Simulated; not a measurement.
# CuB: a trial structure relaxed, part 2 of 2

The task: take a trial cell of CuB to zero force and stress.

DFT PBE, scalar-relativistic, plane waves, PAW. The steps go on from the part before.

### 4 Relaxation on the finer mesh

The end of the coarse run is made exact in the group found at a tolerance of 0.06 Å and reduced to its primitive cell.

input.yaml

```yaml
crystal:
  lattice:
    - [2.5592415442, 0.0, 0.0]
    - [-1.2796207721, 2.2163681917, 0.0]
    - [0.0, 0.0, 3.2121302507]
  atoms:
    - { symbol: Cu, position: [0.3333333333, 0.6666666667, 0.5] }
    - { symbol: B, position: [0.0, 0.0, 0.0] }
basis:
  ecutwfc: 420
kpoints:
  mp_grid: { grid: [24, 24, 18] }
hamiltonian:
  xc: pbe
scf:
  occupations: { method: gaussian, width: 0.1 }
output:
  forces: true
  stress: true
  eigenvalues: true
  write_density: true
  write_potential: true
  elf: true
  volumetric_format: npy
relax:
  adjacent_minimum: "off"
  f_tol: 0.01
  max_steps: 80
  cell: { stress_tol: 0.05 }
```

Command:

```bash
> dft run input.yaml --threads 1 --pin off --max-ram 2048MiB --backend cpu --events-out ev --progress --plain --runs-dir out
```

What it wrote, cut to the lines that bear on the results:

```text
Warning: RAYON_NUM_THREADS=1 ignored (pool sized by the plan → 1); use --threads N
[...]
Pseudopotentials: kind: paw
Pseudopotential: Cu, paw, valence charge 19, recommended cutoff 420 eV (normal), Cu.paw
Pseudopotential: B, paw, valence charge 3, recommended cutoff 420 eV (normal), B.paw
Functional definition: PBE
[...]
Crystal: 2 atoms, lattice volume = 18.220 Å³
Basis set: ecut = 420 eV, 365 PW (Γ), exchange–correlation on 36×36×48 points (8 copies of the dense FFT grid, shifted against one another)
Bands: 15, of which v1, the nominal top of the filled ones, is band 11 counted from 1 (10 counted from 0)
Symmetry: 12 space group operations
Space group: P-6m2 (ITA 187), of the structure as read, at distance tolerance 2.6e-5 Å
k-points: 610 of 10368 (time reversal used)
[...]
        0.027211      -0.000000       0.000000
       -0.000000       0.027211       0.000000
        0.000000       0.000000       0.012049
  P = ⅓ Tr σ = 0.0222 GPa (0.222 kbar)
--- Band table (eV; the first three rows and the last of 610) ---
  k-point 0: bands = ["-98.3296", "-55.8067", "-55.5774", "-55.5774", "2.3893", "10.0916", "11.4087", "11.4087", "12.1285", "12.1285", "13.4824", "21.1498", "22.8863", "22.8863", "33.1150"]
[...]
--- Relaxed structure (3 steps of the walk, 3 accepted, 1 SCFs on fresh bases) ---
  F+E_penalty+E_count = -6779.64107651 eV   max|allowed force component| = 2.776e-16 eV/Å   (the final SCF, on the basis selected at the relaxed cell)
  cell:  # Å, volume = 18.2288 Å³
    - [2.557187370338693, -1.1402955594355911e-19, -6.112423659425445e-20]
    - [-1.2785936851693465, 2.214589224950033, 3.0562118297127334e-20]
    - [-7.671765483027965e-20, 1.5673293378321171e-34, 3.2188545325557016]
  atoms:
    - { symbol: Cu, position: [0.33333333333333337, 0.6666666666666667, 0.5] }
    - { symbol: B, position: [-1.6948183510607676e-32, -2.775557561562893e-17, 7.744578573543395e-35] }
```

Run time: 58 s. Hardware: 1 thread of Arm Neoverse V2, shared host; peak memory 0.54 GiB.

Relaxation path:

| step | energy from step 1 (eV/cell) | largest force component (eV/Å) | pressure (GPa) | volume (Å³) |
| --- | --- | --- | --- | --- |
| 1 | 0.0000 | 0.0000 | 0.18 | 18.22 |
| 2 | 0.0000 | 0.0000 | 0.10 | 18.23 |
| 3 | 0.0000 | 0.0000 | 0.02 | 18.23 |
| 4 | 0.0000 | 0.0000 | 0.02 | 18.23 |

Step 1 is the start. Step 4 repeats the geometry before it on a plane-wave basis chosen anew for that cell, so its energy need not be comparable with the rows above.

|  | before | after | change |
| --- | --- | --- | --- |
| a (Å) | 2.559 | 2.557 | -0.1 % |
| b (Å) | 2.559 | 2.557 | -0.1 % |
| c (Å) | 3.212 | 3.219 | +0.2 % |
| volume (Å³/atom) | 9.11 | 9.11 | 0.0 % |
| shortest distance (Å) | 2.182 | 2.184 | +0.1 % |
| space group (0.01 Å) | P-6m2 | P-6m2 | same |

The run keeps the 12 symmetry operations of the start, so it could not have lowered the symmetry.

Density in a lattice plane of the grid's cell (edges 2.56 and 3.22 Å, at 0.667 of the third edge), which holds Cu.

Ten even steps from '0' (0.25 e/Å³) to '9' (53.77 e/Å³):
```
00000000000000000000
00000000000000000000
00000000000000000000
00000000000000000000
00000000000000000000
00000000000000000000
00000111100000000000
00001344321000000000
00013588642000000000
00014699852100000000
00013588642000000000
00001344321000000000
00000111100000000000
00000000000000000000
00000000000000000000
00000000000000000000
00000000000000000000
00000000000000000000
00000000000000000000
00000000000000000000
```
Columns run along the first of these edges and rows up along the second, over one cell in 20 and 20 even steps from the bottom left corner. Atoms in the plane (fractional): Cu at (0.33, 0.50).

ELF in the same plane.

Values, 12 rows by 10 columns:
```
0.56 0.50 0.39 0.32 0.33 0.42 0.52 0.56 0.54 0.54
0.53 0.39 0.26 0.19 0.20 0.29 0.44 0.56 0.59 0.58
0.36 0.23 0.18 0.18 0.18 0.19 0.26 0.40 0.49 0.48
0.21 0.19 0.24 0.32 0.30 0.22 0.18 0.23 0.32 0.30
0.17 0.23 0.45 0.70 0.64 0.36 0.20 0.17 0.22 0.20
0.17 0.28 0.59 0.88 0.81 0.47 0.23 0.17 0.19 0.18
0.17 0.23 0.45 0.70 0.64 0.36 0.20 0.17 0.22 0.20
0.21 0.19 0.24 0.32 0.30 0.22 0.18 0.23 0.32 0.30
0.36 0.23 0.18 0.18 0.18 0.19 0.26 0.40 0.49 0.48
0.53 0.39 0.26 0.19 0.20 0.29 0.44 0.56 0.59 0.58
0.56 0.50 0.39 0.32 0.33 0.42 0.52 0.56 0.54 0.54
0.54 0.51 0.43 0.37 0.38 0.45 0.53 0.53 0.48 0.48
```
Columns run along the first of these edges and rows up along the second, over one cell in 10 and 12 even steps from the bottom left corner. Atoms in the plane (fractional): Cu at (0.33, 0.50).

Both are smooth fields of the valence electrons: close to the nuclei they are not physical.

Outside the cores ELF peaks at 0.77 beside B, off the lines to its neighbours, 0.8 Å from B.

### 5 Outcome

What follows sums up all 2 parts. Changes of volume or cell count from the first structure of part 1.

| quantity | value |
| --- | --- |
| symmetry at the end (tolerance 0.05 Å) | space group P-6m2 (No. 187) |
| conventional cell | a = 2.557 Å, b = 2.557 Å, c = 3.219 Å, α = 90.00°, β = 90.00°, γ = 120.00° |
| volume | 9.11 Å³/atom |
| energy over the elements | +0.72 eV/atom |
| gap on the mesh | none (metal) |

The space group P-6m2 (No. 187) is kept, and the volume per atom shrinks by 4.7 % from the first guess. With a positive formation energy it can't be a ground state. No finished test with a distortion of lower symmetry is shown, so the end may be a saddle point.
